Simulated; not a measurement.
# AlInSb2: the cost of one run

Method: DFT PBEsol, scalar-relativistic, plane waves, PAW.

### Step 1. The system as given

The structure is tetragonal, space group P-4m2 (No. 115). The conventional cell has a = 4.478 Å, b = 4.478 Å, c = 6.331 Å, α = 90.00°, β = 90.00°, γ = 90.00°. Al (site symmetry -4m2) is surrounded by 4 Sb at 2.68 Å. In (site symmetry -4m2) is surrounded by 4 Sb at 2.80 Å. Around Sb (site symmetry 2mm) lie 2 Al at 2.68 Å and 2 In at 2.80 Å.

Coordinates:

```
Al In Sb
1.0
     4.47755    0.00000    0.00000
     0.00000    4.47755    0.00000
     0.00000    0.00000    6.33070
Al In Sb
1 1 2
Direct
  0.00000 0.00000 0.00000
  0.50000 0.50000 0.50000
  0.00000 0.50000 0.23349
  0.50000 0.00000 0.76651
```

It goes back to an entry of the Materials Project, which need not be the stable form.

This cell was relaxed beforehand with the same method: volume 31.73 Å³/atom, gap on the mesh 0.49 eV.

### Step 2. Zero of energy

The reference gives a free energy of -18866.4908 eV, pressure 0.00 GPa, largest force 0.000 eV/Å and gap on the mesh 0.49 eV. It was computed beforehand with the settings of the runs below.

### Step 3. The scan: a one-atom displacement scan

Atom 1 (Al) is moved by x along the Cartesian unit vector (0.707, -0.707, 0.000); the cell and all other atoms stay fixed. Forces below are components along that vector, summed over the moved atoms. In a periodic cell its images move with it.

### Step 4. x = -0.100 Å

File input.yaml:

```yaml
crystal:
  lattice:
    - [4.4775490543, 0.0, 0.0]
    - [0.0, 4.4775490543, 0.0]
    - [0.0, 0.0, 6.3307047615]
  atoms:
    - { symbol: Al, position: [-0.0157922732, 0.0157922732, 0.0] }
    - { symbol: In, position: [0.5, 0.5, 0.5] }
    - { symbol: Sb, position: [0.0, 0.5, 0.233493342] }
    - { symbol: Sb, position: [0.5, 0.0, 0.766506658] }
basis:
  ecutwfc: 420
kpoints:
  mp_grid: { grid: [8, 8, 6] }
hamiltonian:
  xc: pbesol
scf:
  occupations: { method: gaussian, width: 0.05 }
output:
  forces: true
  stress: true
  eigenvalues: true
```

Started as:

```console
dft run input.yaml --threads 1 --pin off --max-ram 2560MiB --backend cpu --events-out ev --progress --plain --runs-dir out
```

**Question.** How long does this run take on 1 thread of Intel Xeon Platinum 8259CL at 2.50GHz (Skylake/Cascade Lake), shared host, and how much memory does it need?

About 45 s, with a peak of 0.62 GiB.
